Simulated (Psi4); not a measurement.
# CaF (SMILES [F][Ca]) at UTPSS/6-311+G(d,p) (sweep point 7)

What is the vertical ionisation energy of CaF at UTPSS/6-311+G** (sweep point 7)? The job is set up through a Python script.

Program for the calculation: Psi4 1.11.

**1. Starting point**

CaF: 2 atoms, total charge 0, spin state doublet. As SMILES, `[F][Ca]`. The shape comes from GFN2-xTB, which is rough for such elements, and wasn't checked as a minimum.

Bond lengths: F1–Ca2 1.853 Å.

**2. The energy at UTPSS/6-311+G(d,p) (sweep point 7)**

File calc.py:

```python
import psi4

psi4.set_memory(1600000000)
psi4.set_num_threads(1)
psi4.core.set_output_file('psi4.out', False)

m = psi4.geometry("""
0 2
F      0.00000000     0.00000000     0.00000000
Ca     0.00000000     0.00000000     3.50156802
units au
symmetry c1
""")

options = {'basis': '6-311+G**', 'reference': 'uks', 'puream': True, 'scf_type': 'pk', 'dft_radial_points': 99, 'dft_spherical_points': 590, 'maxiter': 150}
psi4.set_options(options)

e_tot, wfn = psi4.energy('TPSS', return_wfn=True)
print(f'total energy {e_tot:.8f} hartree = {e_tot * 27.211386:.5f} eV')
for k, v in sorted(psi4.core.scalar_variables().items()):
    print(f'{k:45s} {v:18.10f}')
```

Run with:

```sh
$ python calc.py
```

psi4.out:

```text
[...]
  Running in c1 symmetry.
[...]
  Nuclear repulsion =   51.405541452254866
[...]
  Multiplicity = 2
[...]
  Nalpha       = 15
  Nbeta        = 14
[...]
    Number of basis functions: 65
[...]
   @UKS iter   1:  -777.29665870510109   -3.84239e-01   1.34261e-02 DIIS/ADIIS
[...]
   @UKS iter  10:  -777.53751791408092   -5.32907e-09   1.35796e-07 DIIS
[...]
   @S^2 Observed:                7.501146250E-01
[...]
    Orbital Energies [Eh]
    ---------------------
    Alpha Occupied:
       1A   -144.698918     2A    -24.320762     3A    -15.113772
       4A    -12.267625     5A    -12.267625     6A    -12.264496
       7A     -1.694621     8A     -1.069779     9A     -0.999953
      10A     -0.999953    11A     -0.929804    12A     -0.308395
      13A     -0.308255    14A     -0.308255    15A     -0.125861
    Alpha Virtual:
      16A     -0.048903    17A     -0.048903    18A     -0.031904
      19A     -0.007641    20A     -0.007641    21A     -0.003740
      22A      0.007446    23A      0.007446    24A      0.011331
      25A      0.026652    26A      0.026652    27A      0.047034
[...]
  @UKS Final Energy:  -777.53751791408092
   => Energetics <=
    Nuclear Repulsion Energy =             51.4055414522548659
    One-Electron Energy =               -1170.9144774536757723
    Two-Electron Energy =                 388.6550261188248214
    DFT Exchange-Correlation Energy =     -46.6836080314849156
    Empirical Dispersion Energy =           0.0000000000000000
    VV10 Nonlocal Energy =                  0.0000000000000000
    Total Energy =                       -777.5375179140809223
[...]
 Multipole Moments:
 ------------------------------------------------------------------------------------
     Multipole            Electronic (a.u.)      Nuclear  (a.u.)        Total (a.u.)
 ------------------------------------------------------------------------------------
 L = 1.  Multiply by 2.5417464519 to convert [e a0] to [Debye]
 Dipole X            :         -0.0000002            0.0000000           -0.0000002
 Dipole Y            :          0.0000000            0.0000000            0.0000000
 Dipole Z            :         -0.3719399            1.2058556            0.8339158
 Magnitude           :                                                    0.8339158
[...]
```

On the terminal:

```text
total energy -777.53751791 hartree = -21157.87353 eV
CURRENT ENERGY                                   -777.5375179141
CURRENT REFERENCE ENERGY                         -777.5375179141
DD SOLVATION ENERGY                                 0.0000000000
DFT FUNCTIONAL TOTAL ENERGY                      -777.5375179141
DFT TOTAL ENERGY                                 -777.5375179141
DFT VV10 ENERGY                                     0.0000000000
DFT XC ENERGY                                     -46.6836080315
GRID ELECTRONS ALPHA                               14.9999979284
GRID ELECTRONS BETA                                13.9999985808
GRID ELECTRONS TOTAL                               28.9999965093
NUCLEAR REPULSION ENERGY                           51.4055414523
ONE-ELECTRON ENERGY                             -1170.9144774537
PCM POLARIZATION ENERGY                             0.0000000000
PE ENERGY                                           0.0000000000
SCF ITERATION ENERGY                             -777.5375179141
SCF ITERATIONS                                     10.0000000000
SCF TOTAL ENERGY                                 -777.5375179141
TWO-ELECTRON ENERGY                               388.6550261188
XC GRID RADIAL POINTS                              99.0000000000
XC GRID SPHERICAL POINTS                          590.0000000000
XC GRID TOTAL POINTS                           114790.0000000000
```

Wall time 10 s (1 thread of Intel Xeon Platinum 8488C (Sapphire Rapids), shared host); peak memory 0.67 GiB.

**3. The singlet cation at the same level**

File run.py:

```python
import psi4

psi4.set_memory(1600000000)
psi4.set_num_threads(1)
psi4.set_output_file('run.log', False)

m = psi4.geometry("""
1 1
F      0.00000000     0.00000000     0.00000000
Ca     0.00000000     0.00000000     3.50156802
units au
symmetry c1
""")

psi4.set_options({
    'basis': '6-311+G**',
    'puream': True,
    'scf_type': 'pk',
    'dft_radial_points': 99,
    'dft_spherical_points': 590,
})

e, wfn = psi4.energy("TPSS", return_wfn=True)
print(f'total energy {e:.8f} hartree = {e * 27.211386:.5f} eV')
```

Run with:

```sh
$ python run.py
```

run.log:

```text
[...]
  Running in c1 symmetry.
[...]
  Nuclear repulsion =   51.405541452254866
[...]
  Multiplicity = 1
[...]
  Nalpha       = 14
  Nbeta        = 14
[...]
    Number of basis functions: 65
[...]
   @RKS iter   1:  -777.13979081050093   -2.27371e-01   1.27862e-02 DIIS/ADIIS
[...]
   @RKS iter   9:  -777.33285525512019   -1.68825e-08   3.54768e-07 DIIS
[...]
    Orbital Energies [Eh]
    ---------------------
    Doubly Occupied:
       1A   -144.951098     2A    -24.520034     3A    -15.361623
       4A    -12.515651     5A    -12.515651     6A    -12.513237
       7A     -1.937333     8A     -1.289578     9A     -1.242208
      10A     -1.242208    11A     -1.146053    12A     -0.504329
      13A     -0.501270    14A     -0.501270
[...]
  @RKS Final Energy:  -777.33285525512019
   => Energetics <=
    Nuclear Repulsion Energy =             51.4055414522548659
    One-Electron Energy =               -1164.3314503817221066
    Two-Electron Energy =                 382.1285735088073920
    DFT Exchange-Correlation Energy =     -46.5355198344605370
    Empirical Dispersion Energy =           0.0000000000000000
    VV10 Nonlocal Energy =                  0.0000000000000000
    Total Energy =                       -777.3328552551201938
[...]
 Multipole Moments:
 ------------------------------------------------------------------------------------
     Multipole            Electronic (a.u.)      Nuclear  (a.u.)        Total (a.u.)
 ------------------------------------------------------------------------------------
 L = 1.  Multiply by 2.5417464519 to convert [e a0] to [Debye]
 Dipole X            :          0.0000000            0.0000000            0.0000000
 Dipole Y            :         -0.0000000            0.0000000           -0.0000000
 Dipole Z            :          1.9081304            1.2058556            3.1139861
 Magnitude           :                                                    3.1139861
[...]
```

The script printed:

```text
total energy -777.33285526 hartree = -21152.30437 eV
```

Run time: 6.9 s. Hardware: 1 thread of Intel Xeon Platinum 8488C (Sapphire Rapids), shared host; peak memory 0.67 GiB.

**4. Results**

At UTPSS/6-311+G** (sweep point 7):

```
                                          quantity          value
                         doublet CaF: total energy  -777.53752 Eh
                        doublet CaF: dipole moment         2.12 D
   doublet CaF: HOMO energy (highest over α and β)       -3.42 eV
    doublet CaF: LUMO energy (lowest over α and β)       -2.53 eV
                                 doublet CaF: ⟨S²⟩          0.750
                      singlet cation: total energy  -777.33286 Eh
                       singlet cation: HOMO energy      -13.64 eV
                       singlet cation: LUMO energy       -7.70 eV
                     singlet cation: HOMO–LUMO gap        5.94 eV
vertical ionisation energy (to the singlet cation)       5.569 eV
```

**Reading.** The vertical ionisation energy comes to 5.57 eV (537 kJ/mol). 
